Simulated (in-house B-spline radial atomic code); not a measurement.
# At⁵⁵⁺: excited configurations in jj coupling

How much energy does it take to promote electrons of At⁵⁵⁺ to other shells? Each configuration is solved by itself and compared with the reference.

Program: in-house B-spline radial atomic code version 1. Level of theory: Dirac-Hartree-Fock, average of configuration, Fermi nucleus, basis-set limit. These are calculated values, not measurements, unless marked.

### 1 The system

- element: astatine (Z = 85)
- charge: +55
- electrons: 30
- configuration: 1s2 2s2 2p6 3s2 3p6 3d10 4s2
- Hamiltonian: Dirac-Coulomb
- nucleus: Fermi, rms radius 5.539 fm

The run's settings:

```ini
Z = 85
electrons = 30.0
configuration = 1s2 2s2 2p6 3s2 3p6 3d10 4s2
hamiltonian = dirac
method = hf
spin_polarised = False
nucleus = fermi
rms_radius = 5.539118752509976
mass_number = 210
atomic_mass = 209.987147423
speed_of_light = 137.035999084
```

From the earlier run of the reference: total energy -20512.816417 hartree. Levels, eight at most:

```csv
orbital,occupation,energy (eV),<r> (bohr)
2p1/2,2,-20063.1,0.05191
2p3/2,4,-17447.0,0.06111
3s1/2,2,-7335.70,0.1618
3p1/2,2,-7028.44,0.1527
3p3/2,4,-6404.77,0.1680
3d3/2,4,-5932.78,0.1453
3d5/2,6,-5801.03,0.1500
4s1/2,2,-3579.47,0.3213
```

### 2 1s2 2s2 2p6 3s2 3p-2 3p+3 3d10 4s2 6p+1

In configurations, a minus sign after the shell means j = l − 1/2 and a plus sign j = l + 1/2; the count of electrons follows.

The settings differ from step 1 so:

```diff
@@ -2,3 +2,3 @@
 electrons = 30.0
-configuration = 1s2 2s2 2p6 3s2 3p6 3d10 4s2
+configuration = 1s2 2s2 2p6 3s2 3p-2 3p+3 3d10 4s2 6p+1
 hamiltonian = dirac
```

Results of the run (chosen fields of its result record, rounded):

```text
status: converged
scf [iteration, energy, orbital gradient]:
  - [1, -20212.7153604, 9.98]
  - [2, -20325.3228086, 1.19]
  - [3, -20326.6810351, 0.523]
  - [4, -20326.9456423, 0.23]
  - [5, -20327.0082685, 0.029]
  - [6, -20327.0092113, 0.000151]
  - [7, -20327.0092113, 5.41e-06]
  - [8, -20327.0092113, 3.88e-08]
energy [hartree]: {"total": -20327.0092113, "kinetic": 24340.8447356, "nuclear": -47772.3415496, "coulomb": 3380.65252328, "exact_exchange": -276.164920569}
breit [hartree]: {"gaunt": 29.1813, "retardation": -2.951198, "frequency_dependence": -0.6219506}
qed [hartree]: {"self_energy": 24.22391, "uehling": -5.414355, "wichmann_kroll": 0.2613162}
recoil [hartree]: 0.03367664
total_with_corrections [hartree]: -20282.2965158
orbitals [hartree, bohr; first row names the columns]:
  - ["name", "occ", "eps", "<r>"]
  - ["1s1/2", 2.0, -3665.0662, 0.015284]
  - ["2s1/2", 2.0, -767.59279, 0.063373]
  - ["2p1/2", 2.0, -742.32904, 0.051871]
  - ["2p3/2", 4.0, -645.88979, 0.061112]
  - ["3s1/2", 2.0, -272.69912, 0.16135]
  - ["3p1/2", 2.0, -261.85323, 0.15217]
  - ["3p3/2", 3.0, -238.82979, 0.16727]
  - ["3d3/2", 4.0, -221.74275, 0.14461]
  - ["3d5/2", 6.0, -216.67681, 0.1492]
  - ["4s1/2", 2.0, -133.45993, 0.31909]
  - ["6p3/2", 1.0, -49.440624, 0.83344]
sum_r [bohr^k]: {"-1": 562.1044, "1": 4.579596, "2": 1.506223}
energy_minus_base [hartree]: 185.807205
energy_minus_base_with_corrections [hartree]: 185.474687
```

Run time: 0.46 s. Hardware: 1 thread, shared host.

energy_minus_base is the energy less that of the reference run.

### 3 Configuration 1s2 2s2 2p6 3s2 3p6 3d-4 3d+5 4s2 4f-1

The settings differ from step 2 so:

```diff
@@ -2,3 +2,3 @@
 electrons = 30.0
-configuration = 1s2 2s2 2p6 3s2 3p-2 3p+3 3d10 4s2 6p+1
+configuration = 1s2 2s2 2p6 3s2 3p6 3d-4 3d+5 4s2 4f-1
 hamiltonian = dirac
```

Main fields:

```text
status: converged
scf [iteration, energy, orbital gradient]:
  - [1, -20293.4306433, 9.98]
  - [2, -20402.0124758, 1.12]
  - [3, -20403.3711123, 0.488]
  - [4, -20403.6341198, 0.213]
  - [5, -20403.6959409, 0.0267]
  - [6, -20403.6968994, 0.000129]
  - [7, -20403.6968994, 5.43e-06]
  - [8, -20403.6968994, 4.04e-08]
energy [hartree]: {"total": -20403.6968994, "kinetic": 24428.2865011, "nuclear": -47985.8305409, "coulomb": 3431.89252268, "exact_exchange": -278.045382261}
breit [hartree]: {"gaunt": 29.38427, "retardation": -2.987137, "frequency_dependence": -0.6480949}
qed [hartree]: {"self_energy": 24.25889, "uehling": -5.413827, "wichmann_kroll": 0.261316}
recoil [hartree]: 0.033754
total_with_corrections [hartree]: -20358.807732
orbitals [hartree, bohr; first row names the columns]:
  - ["name", "occ", "eps", "<r>"]
  - ["1s1/2", 2.0, -3662.7594, 0.015286]
  - ["2s1/2", 2.0, -765.90312, 0.063375]
  - ["2p1/2", 2.0, -740.57045, 0.051886]
  - ["2p3/2", 4.0, -644.19292, 0.061051]
  - ["3s1/2", 2.0, -271.22916, 0.16137]
  - ["3p1/2", 2.0, -260.20627, 0.15221]
  - ["3p3/2", 4.0, -236.82529, 0.16743]
  - ["3d3/2", 4.0, -220.18215, 0.14465]
  - ["3d5/2", 5.0, -215.11633, 0.14921]
  - ["4s1/2", 2.0, -132.10615, 0.32016]
  - ["4f5/2", 1.0, -103.91748, 0.29263]
sum_r [bohr^k]: {"-1": 564.616, "1": 4.059773, "2": 0.8324997}
energy_minus_base [hartree]: 109.119517
energy_minus_base_with_corrections [hartree]: 108.963471
```

Run time: 0.48 s. Hardware: 1 thread, shared host.

### 4 1s2 2s2 2p6 3s2 3p6 3d10 4s1 4f-1

The settings differ from step 3 so:

```diff
@@ -2,3 +2,3 @@
 electrons = 30.0
-configuration = 1s2 2s2 2p6 3s2 3p6 3d-4 3d+5 4s2 4f-1
+configuration = 1s2 2s2 2p6 3s2 3p6 3d10 4s1 4f-1
 hamiltonian = dirac
```

Main fields:

```text
status: converged
scf [iteration, energy, orbital gradient]:
  - [1, -20372.4283349, 9.85]
  - [2, -20482.4516326, 1.35]
  - [3, -20484.0143238, 0.591]
  - [4, -20484.3114212, 0.259]
  - [5, -20484.3795003, 0.0311]
  - [6, -20484.3807051, 0.000117]
  - [7, -20484.3807051, 3.54e-06]
  - [8, -20484.3807051, 4.19e-08]
energy [hartree]: {"total": -20484.3807051, "kinetic": 24479.041033, "nuclear": -48183.7804446, "coulomb": 3504.60324174, "exact_exchange": -284.244535235}
breit [hartree]: {"gaunt": 29.47466, "retardation": -3.004344, "frequency_dependence": -0.6514308}
qed [hartree]: {"self_energy": 24.13318, "uehling": -5.384916, "wichmann_kroll": 0.2599783}
recoil [hartree]: 0.03357949
total_with_corrections [hartree]: -20439.5199994
orbitals [hartree, bohr; first row names the columns]:
  - ["name", "occ", "eps", "<r>"]
  - ["1s1/2", 2.0, -3659.8235, 0.015285]
  - ["2s1/2", 2.0, -762.77957, 0.063405]
  - ["2p1/2", 2.0, -737.40459, 0.051895]
  - ["2p3/2", 4.0, -641.20389, 0.06109]
  - ["3s1/2", 2.0, -269.25848, 0.16201]
  - ["3p1/2", 2.0, -258.10613, 0.15275]
  - ["3p3/2", 4.0, -235.12367, 0.16801]
  - ["3d3/2", 4.0, -217.91081, 0.14538]
  - ["3d5/2", 6.0, -212.95012, 0.14996]
  - ["4s1/2", 1.0, -131.51447, 0.32134]
  - ["4f5/2", 1.0, -103.10875, 0.29525]
sum_r [bohr^k]: {"-1": 566.9444, "1": 3.904918, "2": 0.7499671}
energy_minus_base [hartree]: 28.4357116
energy_minus_base_with_corrections [hartree]: 28.2512032
```

It took 0.47 s on 1 thread, shared host.

### 5 1s2 2s2 2p6 3s2 3p6 3d-4 3d+5 4s2 5d+1

The settings differ from step 4 so:

```diff
@@ -2,3 +2,3 @@
 electrons = 30.0
-configuration = 1s2 2s2 2p6 3s2 3p6 3d10 4s1 4f-1
+configuration = 1s2 2s2 2p6 3s2 3p6 3d-4 3d+5 4s2 5d+1
 hamiltonian = dirac
```

Main fields:

```text
status: converged
scf [iteration, energy, orbital gradient]:
  - [1, -20258.6493153, 9.99]
  - [2, -20367.2366927, 1.1]
  - [3, -20368.5445905, 0.482]
  - [4, -20368.7999033, 0.211]
  - [5, -20368.8604346, 0.0263]
  - [6, -20368.8613396, 0.00015]
  - [7, -20368.8613396, 4.61e-06]
  - [8, -20368.8613396, 2.81e-08]
energy [hartree]: {"total": -20368.8613396, "kinetic": 24393.7761012, "nuclear": -47877.497392, "coulomb": 3392.01234878, "exact_exchange": -277.152397547}
breit [hartree]: {"gaunt": 29.37171, "retardation": -2.985888, "frequency_dependence": -0.6486594}
qed [hartree]: {"self_energy": 24.26427, "uehling": -5.414322, "wichmann_kroll": 0.2613392}
recoil [hartree]: 0.03380542
total_with_corrections [hartree]: -20323.9790914
orbitals [hartree, bohr; first row names the columns]:
  - ["name", "occ", "eps", "<r>"]
  - ["1s1/2", 2.0, -3664.0464, 0.015286]
  - ["2s1/2", 2.0, -767.27851, 0.06338]
  - ["2p1/2", 2.0, -741.90841, 0.05189]
  - ["2p3/2", 4.0, -645.57345, 0.061058]
  - ["3s1/2", 2.0, -272.63317, 0.16128]
  - ["3p1/2", 2.0, -261.5692, 0.15211]
  - ["3p3/2", 4.0, -238.2277, 0.16732]
  - ["3d3/2", 4.0, -221.50042, 0.14449]
  - ["3d5/2", 5.0, -216.5663, 0.14909]
  - ["4s1/2", 2.0, -133.01202, 0.31916]
  - ["5d5/2", 1.0, -69.06824, 0.55627]
sum_r [bohr^k]: {"-1": 563.3415, "1": 4.319407, "2": 1.084992}
energy_minus_base [hartree]: 143.955077
energy_minus_base_with_corrections [hartree]: 143.792111
```

Run time: 0.43 s. Hardware: 1 thread, shared host.

### 6 Run with 1s2 2s2 2p6 3s2 3p6 3d10 4s1 7s1

The settings differ from step 5 so:

```diff
@@ -2,3 +2,3 @@
 electrons = 30.0
-configuration = 1s2 2s2 2p6 3s2 3p6 3d-4 3d+5 4s2 5d+1
+configuration = 1s2 2s2 2p6 3s2 3p6 3d10 4s1 7s1
 hamiltonian = dirac
```

Main fields:

```text
status: converged
scf [iteration, energy, orbital gradient]:
  - [1, -20306.3399689, 9.87]
  - [2, -20417.1040685, 1.34]
  - [3, -20418.5280281, 0.555]
  - [4, -20418.8031683, 0.246]
  - [5, -20418.8674611, 0.0688]
  - [6, -20418.868485, 0.00429]
  - [7, -20418.8684864, 0.00101]
  - [8, -20418.8684864, 0.000312]
  - [9, -20418.8684864, 2.78e-05]
  - [10, -20418.8684864, 2.32e-06]
  - [11, -20418.8684864, 5.5e-07]
energy [hartree]: {"total": -20418.8684864, "kinetic": 24417.4947045, "nuclear": -47986.9652582, "coulomb": 3433.73343706, "exact_exchange": -283.131369816}
breit [hartree]: {"gaunt": 29.44841, "retardation": -2.997684, "frequency_dependence": -0.6515134}
qed [hartree]: {"self_energy": 24.15587, "uehling": -5.38953, "wichmann_kroll": 0.2601917}
recoil [hartree]: 0.03363379
total_with_corrections [hartree]: -20374.0091087
orbitals [hartree, bohr; first row names the columns]:
  - ["name", "occ", "eps", "<r>"]
  - ["1s1/2", 2.0, -3662.2367, 0.015285]
  - ["2s1/2", 2.0, -765.28743, 0.063407]
  - ["2p1/2", 2.0, -739.88759, 0.051898]
  - ["2p3/2", 4.0, -643.70179, 0.061093]
  - ["3s1/2", 2.0, -271.66802, 0.16187]
  - ["3p1/2", 2.0, -260.48286, 0.15259]
  - ["3p3/2", 4.0, -237.51355, 0.16782]
  - ["3d3/2", 4.0, -220.25792, 0.14513]
  - ["3d5/2", 6.0, -215.40093, 0.14978]
  - ["4s1/2", 1.0, -132.83856, 0.32059]
  - ["7s1/2", 1.0, -38.004043, 1.1176]
sum_r [bohr^k]: {"-1": 564.629, "1": 4.723136, "2": 2.044861}
energy_minus_base [hartree]: 93.9479303
energy_minus_base_with_corrections [hartree]: 93.7620938
```

Run time: 0.59 s. Hardware: 1 thread, shared host.

### 7 Energies above the reference

| net move | configuration | energy above the reference (eV) | with Breit, QED, recoil (eV) | largest <r> (bohr) |
| --- | --- | --- | --- | --- |
| 4s → 4f5/2 | 1s2 2s2 2p6 3s2 3p6 3d10 4s1 4f-1 | 773.78 | 768.75 | 0.321 |
| 4s → 7s | 1s2 2s2 2p6 3s2 3p6 3d10 4s1 7s1 | 2556.45 | 2551.40 | 1.12 |
| 3d5/2 → 4f5/2 | 1s2 2s2 2p6 3s2 3p6 3d-4 3d+5 4s2 4f-1 | 2969.29 | 2965.05 | 0.320 |
| 3d5/2 → 5d5/2 | 1s2 2s2 2p6 3s2 3p6 3d-4 3d+5 4s2 5d+1 | 3917.22 | 3912.78 | 0.556 |
| 3p3/2 → 6p3/2 | 1s2 2s2 2p6 3s2 3p-2 3p+3 3d10 4s2 6p+1 | 5056.07 | 5047.02 | 0.833 |

At the bottom stands 4s → 4f5/2 (773.78 eV), at the top 3p3/2 → 6p3/2 (5056.07 eV). 2 of them lie more than 2 % above the ionisation threshold that Koopmans' theorem gives (3579.47 eV), where such states can decay by emitting an electron. Two partly filled shells share a symmetry and can mix in the average, which may lower the energy, for: 4s → 7s; 3d5/2 → 5d5/2; 3p3/2 → 6p3/2. These are averages over configurations, without correlation, not spectroscopic levels.
